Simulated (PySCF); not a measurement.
# C8H12: a tour of settings, part 2 of 3

PySCF 2.14.0. Atoms count from 0. Earlier steps stand in the parts before.

**4. Indirect couplings: B97-D/ANO-RCC-VDZP**

What the job is given:

```
{"job": {"kind": "j", "xc": "B97-D", "basis": "ANO-RCC-VDZP", "scf": {"damp": 0.3, "conv": 1e-11}}, "charge": 0, "multiplicity": 1}
C      3.026185    -0.509089     0.667503
C      2.008135    -0.250788    -0.137207
C      0.702740    -0.915959    -0.058117
C     -0.085852    -1.163216    -1.326718
C     -0.557929    -0.143680    -0.350977
C     -0.692068     1.353911    -0.576590
C     -2.014085     1.323953     0.212090
C     -1.842173    -0.185586     0.460137
H      3.968597     0.002797     0.577127
H      2.955876    -1.248738     1.448216
H      2.104207     0.495484    -0.915338
H      0.631393    -1.674235     0.713777
H      0.345118    -0.819664    -2.255906
H     -0.630237    -2.092093    -1.412036
H      0.093566     1.949770    -0.113615
H     -0.789363     1.649143    -1.621021
H     -2.011109     1.930311     1.114832
H     -2.889757     1.578249    -0.380629
H     -1.702487    -0.457490     1.505619
H     -2.625904    -0.812403     0.036122
```

With the program's defaults for keys left out, this is: B97-D/ANO-RCC-VDZP indirect spin-spin coupling, non-relativistic, gas phase.

The program printed:

```text
damping 0.30 in the first 6 cycles
final grid: 154128 points
cycle   1  E = -311.7122943534  dE =  8.527e-01  |g| = 6.140e-01  |ddm| = 6.203e+00
cycle   2  E = -311.7773895625  dE = -6.510e-02  |g| = 4.213e-01  |ddm| = 1.261e+00
cycle   3  E = -311.7984014856  dE = -2.101e-02  |g| = 3.127e-01  |ddm| = 9.113e-01
cycle   4  E = -311.8059257917  dE = -7.524e-03  |g| = 2.676e-01  |ddm| = 7.319e-01
cycle   5  E = -311.8067117463  dE = -7.860e-04  |g| = 2.627e-01  |ddm| = 6.614e-01
cycle   6  E = -311.7464702733  dE =  6.024e-02  |g| = 5.359e-01  |ddm| = 1.003e+00
cycle   7  E = -311.4727324328  dE =  2.737e-01  |g| = 1.132e+00  |ddm| = 1.956e+00
cycle   8  E = -311.8209388443  dE = -3.482e-01  |g| = 1.282e-01  |ddm| = 1.312e+00
cycle   9  E = -311.8249089177  dE = -3.970e-03  |g| = 3.929e-02  |ddm| = 1.752e-01
cycle  10  E = -311.8252669915  dE = -3.581e-04  |g| = 1.662e-02  |ddm| = 5.540e-02
cycle  11  E = -311.8253377025  dE = -7.071e-05  |g| = 1.522e-03  |ddm| = 1.802e-02
cycle  12  E = -311.8253382735  dE = -5.710e-07  |g| = 5.333e-04  |ddm| = 2.091e-03
cycle  13  E = -311.8253383357  dE = -6.220e-08  |g| = 1.910e-04  |ddm| = 6.949e-04
cycle  14  E = -311.8253383446  dE = -8.873e-09  |g| = 4.291e-05  |ddm| = 2.298e-04
cycle  15  E = -311.8253383451  dE = -4.707e-10  |g| = 1.308e-05  |ddm| = 6.237e-05
cycle  16  E = -311.8253383451  dE = -4.184e-11  |g| = 4.591e-06  |ddm| = 1.837e-05
cycle  17  E = -311.8253383451  dE = -8.754e-12  |g| = 6.743e-07  |ddm| = 5.928e-06
converged SCF energy = -311.8253383451

Indirect spin-spin couplings (Hz)
  i      j    bonds     total        FC       PSO       DSO        SD
  0 C    1 C    1    246.966   255.345    -8.535     0.156         -
  0 C    2 C    2     -5.484    -5.278    -0.186    -0.019         -
  0 C    3 C    3      3.523     3.592    -0.002    -0.068         -
  0 C    4 C    3      2.749     2.822    -0.024    -0.049         -
  0 C    8 H    1    112.856   111.613     0.648     0.595         -
  0 C    9 H    1    120.565   119.353     0.577     0.635         -
  0 C   10 H    2      3.040     4.704    -1.161    -0.504         -
  0 C   11 H    3      7.473     7.754    -0.305     0.023         -
  0 C   12 H    4     -0.419    -0.345     0.146    -0.220         -
  0 C   13 H    4      0.312     0.414     0.182    -0.284         -
  0 C   14 H    5      0.177     0.151     0.019     0.007         -
  0 C   15 H    5      0.191     0.241     0.159    -0.209         -
  0 C   18 H    5      0.317     0.348     0.033    -0.064         -
  0 C   19 H    5      0.303     0.353     0.182    -0.232         -
  1 C    2 C    1     98.931   100.850    -2.189     0.270         -
  1 C    3 C    2     -3.476    -3.222    -0.263     0.009         -
  1 C    4 C    2     -3.754    -3.578    -0.216     0.040         -
  1 C    5 C    3      2.759     2.806    -0.089     0.043         -
  1 C    7 C    3      0.839     0.860     0.021    -0.042         -
  1 C    8 H    2     -0.328     1.427    -1.242    -0.513         -
  1 C    9 H    2     -3.906    -2.039    -1.379    -0.487         -
  1 C   10 H    1    129.540   128.342     0.233     0.965         -
  1 C   11 H    2      1.300     1.755    -0.313    -0.142         -
  1 C   12 H    3      7.583     7.592    -0.154     0.146         -
  1 C   13 H    3      4.030     4.178     0.209    -0.357         -
  1 C   14 H    4      0.216     0.073    -0.204     0.347         -
  1 C   15 H    4     -0.299    -0.255    -0.008    -0.036         -
  1 C   18 H    4     -0.172    -0.149     0.069    -0.092         -
  2 C    3 C    1     36.487    36.788    -0.538     0.237         -
  2 C    4 C    1     41.344    42.041    -0.998     0.300         -
  2 C    5 C    2     -2.419    -2.386    -0.037     0.003         -
  2 C    6 C    3      0.765     0.822    -0.002    -0.056         -
  2 C    7 C    2     -2.699    -2.582    -0.125     0.007         -
  2 C    8 H    3     15.775    15.974     0.222    -0.421         -
  2 C    9 H    3     10.921    11.034    -0.215     0.102         -
  2 C   10 H    2      2.025     2.252    -0.122    -0.105         -
  2 C   11 H    1    131.794   129.940     0.673     1.182         -
  2 C   12 H    2     -3.428    -3.578     0.333    -0.184         -
  2 C   13 H    2     -2.359    -2.460     0.297    -0.196         -
  2 C   14 H    3      5.288     5.257    -0.054     0.085         -
  2 C   15 H    3      2.843     2.937     0.147    -0.241         -
  2 C   16 H    4      0.173     0.249     0.119    -0.195         -
  2 C   18 H    3      6.952     6.899    -0.072     0.125         -
  2 C   19 H    3      2.551     2.652     0.116    -0.218         -
  3 C    4 C    1     44.184    45.223    -1.310     0.271         -
  3 C    5 C    2     -2.855    -2.708    -0.137    -0.010         -
  3 C    6 C    3      0.899     0.960     0.004    -0.065         -
  3 C    7 C    2     -3.113    -2.943    -0.158    -0.011         -
  3 C    8 H    4     -1.347    -1.259     0.193    -0.281         -
  3 C    9 H    4     -1.508    -1.432     0.134    -0.210         -
  3 C   10 H    3      3.317     3.244    -0.004     0.076         -
  3 C   11 H    2     -0.938    -1.003     0.275    -0.210         -
  3 C   12 H    1    118.524   116.830     0.755     0.939         -
  3 C   13 H    1    117.299   115.591     0.796     0.912         -
  3 C   14 H    3      3.243     3.372     0.153    -0.283         -
  3 C   15 H    3      6.622     6.596    -0.030     0.057         -
  3 C   16 H    4      0.274     0.402     0.258    -0.386         -
  3 C   18 H    3      3.075     3.204     0.153    -0.282         -
  3 C   19 H    3      6.938     6.904    -0.021     0.055         -
  4 C    5 C    1     75.322    74.782     0.244     0.296         -
  4 C    6 C    2     -1.794    -1.748    -0.132     0.086         -
  4 C    7 C    1     76.012    75.458     0.262     0.292         -
  4 C    8 H    4     -1.140    -1.054     0.150    -0.235         -
  4 C    9 H    4     -1.363    -1.293     0.072    -0.142         -
  4 C   10 H    3      2.400     2.302    -0.067     0.165         -
  4 C   11 H    2     -1.274    -1.347     0.118    -0.045         -
  4 C   12 H    2     -2.812    -2.842     0.148    -0.117         -
  4 C   13 H    2     -2.771    -2.806     0.175    -0.140         -
  4 C   14 H    2     -6.892    -7.166     0.248     0.026         -
  4 C   15 H    2     -6.014    -6.247     0.227     0.006         -
  4 C   16 H    3      4.801     4.960     0.100    -0.259         -
  4 C   17 H    3      4.002     4.145     0.092    -0.236         -
  4 C   18 H    2     -6.551    -6.804     0.246     0.007         -
  4 C   19 H    2     -6.182    -6.426     0.249    -0.005         -
  5 C    6 C    1     73.755    72.742     0.796     0.217         -
  5 C    7 C    2      5.418     5.536    -0.157     0.040         -
  5 C   10 H    4      0.747     0.633    -0.195     0.309         -
  5 C   11 H    3      2.229     2.300     0.281    -0.352         -
  5 C   12 H    3      6.853     6.813    -0.024     0.064         -
  5 C   13 H    3      3.603     3.713     0.257    -0.367         -
  5 C   14 H    1     98.885    97.238     0.694     0.953         -
  5 C   15 H    1     98.377    96.704     0.738     0.935         -
  5 C   16 H    2     -3.905    -4.097     0.363    -0.170         -
  5 C   17 H    2     -4.092    -4.286     0.362    -0.169         -
  5 C   18 H    3      2.758     2.933     0.162    -0.336         -
  5 C   19 H    3      3.597     3.788     0.173    -0.364         -
  6 C    7 C    1     73.226    72.197     0.814     0.215         -
  6 C   10 H    5      0.316     0.350     0.107    -0.141         -
  6 C   11 H    4     -0.311    -0.258     0.194    -0.247         -
  6 C   12 H    4     -0.359    -0.296     0.198    -0.261         -
  6 C   13 H    4     -0.348    -0.286     0.200    -0.262         -
  6 C   14 H    2     -3.804    -4.010     0.369    -0.162         -
  6 C   15 H    2     -3.644    -3.848     0.383    -0.180         -
  6 C   16 H    1     98.084    96.427     0.814     0.843         -
  6 C   17 H    1     97.020    95.350     0.826     0.843         -
  6 C   18 H    2     -3.938    -4.148     0.387    -0.177         -
  6 C   19 H    2     -3.717    -3.923     0.393    -0.187         -
  7 C   11 H    3      6.921     6.868    -0.056     0.109         -
  7 C   12 H    3      3.750     3.862     0.258    -0.369         -
  7 C   13 H    3      6.795     6.765    -0.020     0.050         -
  7 C   14 H    3      2.861     3.038     0.153    -0.331         -
  7 C   15 H    3      3.684     3.874     0.174    -0.364         -
  7 C   16 H    2     -3.946    -4.138     0.370    -0.178         -
  7 C   17 H    2     -4.107    -4.304     0.371    -0.174         -
  7 C   18 H    1     97.041    95.392     0.727     0.922         -
  7 C   19 H    1     97.944    96.295     0.733     0.916         -
  8 H    9 H    2     -5.298    -4.726     2.960    -3.532         -
  8 H   10 H    3      9.557     9.906     0.218    -0.567         -
  8 H   11 H    4     -0.708    -0.182     1.086    -1.612         -
  8 H   13 H    5     -0.476    -0.168     0.877    -1.185         -
  8 H   15 H    6     -0.167    -0.020     0.465    -0.612         -
  8 H   16 H    7     -0.182    -0.070     0.350    -0.462         -
  8 H   17 H    7     -0.180     0.011     0.598    -0.790         -
  8 H   18 H    6     -0.239    -0.075     0.458    -0.622         -
  8 H   19 H    6     -0.240    -0.008     0.717    -0.950         -
  9 H   10 H    3     14.684    16.051     1.855    -3.223         -
  9 H   11 H    4      0.475     0.037    -1.148     1.586         -
  9 H   13 H    5     -0.322    -0.157     0.513    -0.678         -
  9 H   15 H    6     -0.235     0.006     0.728    -0.969         -
  9 H   17 H    7     -0.179     0.014     0.613    -0.807         -
  9 H   19 H    6     -0.214    -0.069     0.481    -0.627         -
 10 H   11 H    3      7.768     8.658     1.886    -2.776         -
 10 H   12 H    4      0.460    -0.030    -1.034     1.524         -
 10 H   13 H    4     -0.510    -0.140     1.169    -1.538         -
 10 H   14 H    5      0.798     0.262    -1.385     1.920         -
 10 H   15 H    5      0.575     0.357    -0.576     0.794         -
 10 H   19 H    5     -0.167     0.101     0.887    -1.155         -
 11 H   12 H    3      4.025     4.681     1.911    -2.568         -
 11 H   13 H    3      7.785     7.645     0.138     0.001         -
 11 H   14 H    4     -0.741    -0.473     0.774    -1.042         -
 11 H   16 H    5     -0.230    -0.053     0.549    -0.726         -
 11 H   17 H    5     -0.201     0.128     1.001    -1.330         -
 11 H   18 H    4      0.414     0.018    -0.923     1.319         -
 11 H   19 H    4     -0.573    -0.493     0.298    -0.379         -
 12 H   13 H    2    -11.071   -10.650     2.327    -2.748         -
 12 H   14 H    4     -0.750    -0.614     0.448    -0.583         -
 12 H   15 H    4      0.261    -0.085    -0.797     1.143         -
 12 H   16 H    5     -0.262     0.085     1.044    -1.391         -
 12 H   17 H    5     -0.222    -0.042     0.545    -0.724         -
 12 H   18 H    4     -0.309     0.163     1.357    -1.829         -
 12 H   19 H    4     -0.357    -0.099     0.798    -1.055         -
 13 H   14 H    4     -0.351     0.121     1.365    -1.837         -
 13 H   15 H    4     -0.396    -0.141     0.786    -1.041         -
 13 H   16 H    5     -0.260     0.089     1.047    -1.396         -
 13 H   17 H    5     -0.221    -0.042     0.546    -0.724         -
 13 H   18 H    4     -0.719    -0.575     0.471    -0.616         -
 13 H   19 H    4      0.228    -0.111    -0.770     1.109         -
 14 H   15 H    2    -16.448   -16.195     1.858    -2.111         -
 14 H   16 H    3      9.918     9.713    -0.028     0.233         -
 14 H   17 H    3      5.189     5.779     1.612    -2.202         -
 14 H   19 H    4     -1.952    -1.297     1.600    -2.254         -
 15 H   16 H    3      4.580     5.157     1.587    -2.165         -
 15 H   17 H    3      9.711     9.520     0.014     0.177         -
 15 H   18 H    4     -1.940    -1.282     1.612    -2.270         -
 16 H   17 H    2    -16.445   -16.110     2.092    -2.426         -
 16 H   18 H    3      9.889     9.695     0.016     0.178         -
 16 H   19 H    3      4.613     5.195     1.602    -2.185         -
 17 H   18 H    3      5.131     5.731     1.642    -2.242         -
 17 H   19 H    3      9.790     9.602     0.032     0.155         -
 18 H   19 H    2    -16.411   -16.135     1.925    -2.200         -
```

Run time: 2 min. Hardware: 1 thread of Arm Neoverse V2, shared host; peak memory 0.74 GiB.

The basis is not made for couplings: without tight functions at the nuclei these values are rough.

A choice of the couplings up to four bonds, sorted by the number of bonds; isotopes 13C, 1H:

```csv
pair,bonds,J (Hz),Fermi contact (Hz),dihedral (°)
C0–C1,1,247.0,255.3,–
C2–H11,1,131.8,129.9,–
C1–H10,1,129.5,128.3,–
C0–H9,1,120.6,119.4,–
C3–H12,1,118.5,116.8,–
C3–H13,1,117.3,115.6,–
C0–H8,1,112.9,111.6,–
C1–C2,1,98.9,100.8,–
C5–H14,1,98.9,97.2,–
H14–H15,2,-16.4,-16.2,–
H16–H17,2,-16.4,-16.1,–
H18–H19,2,-16.4,-16.1,–
H12–H13,2,-11.1,-10.7,–
C4–H14,2,-6.9,-7.2,–
C4–H18,2,-6.6,-6.8,–
C4–H19,2,-6.2,-6.4,–
C4–H15,2,-6.0,-6.2,–
C0–C2,2,-5.5,-5.3,–
C2–H8,3,15.8,16.0,-180
H9–H10,3,14.7,16.1,-180
C2–H9,3,10.9,11.0,0
H14–H16,3,9.9,9.7,2
H16–H18,3,9.9,9.7,-2
H17–H19,3,9.8,9.6,-1
H15–H17,3,9.7,9.5,1
H8–H10,3,9.6,9.9,0
H11–H13,3,7.8,7.6,-3
H14–H19,4,-2.0,-1.3,–
H15–H18,4,-1.9,-1.3,–
C3–H9,4,-1.5,-1.4,–
C4–H9,4,-1.4,-1.3,–
C3–H8,4,-1.3,-1.3,–
C4–H8,4,-1.1,-1.1,–
```

The spin-dipole term was not solved, so all couplings lack that part.

Shifts (PBE0/pcSseg-1, unscaled) and these couplings together give the proton spectrum at 600 MHz below.

¹H NMR δ 5.46 (dd, J = 14.7, 5.3 Hz, 1H), 5.35 (ddd, J = 14.7, 9.6, 7.8 Hz, 1H), 5.28 (dd, J = 9.6, 5.3 Hz, 1H), 2.34 (m, 1H), 2.27 (m, 1H), 2.18 (m, 1H), 2.16 (m, 1H), 2.08 (m, 1H), 2.05 (m, 1H), 1.21 (td, J = 7.8, 4.0 Hz, 1H), 0.83 (dd, J = 11.1, 7.8 Hz, 1H), 0.34 (dd, J = 11.1, 4.0 Hz, 1H).

(Part 2 of 3 ends here.)
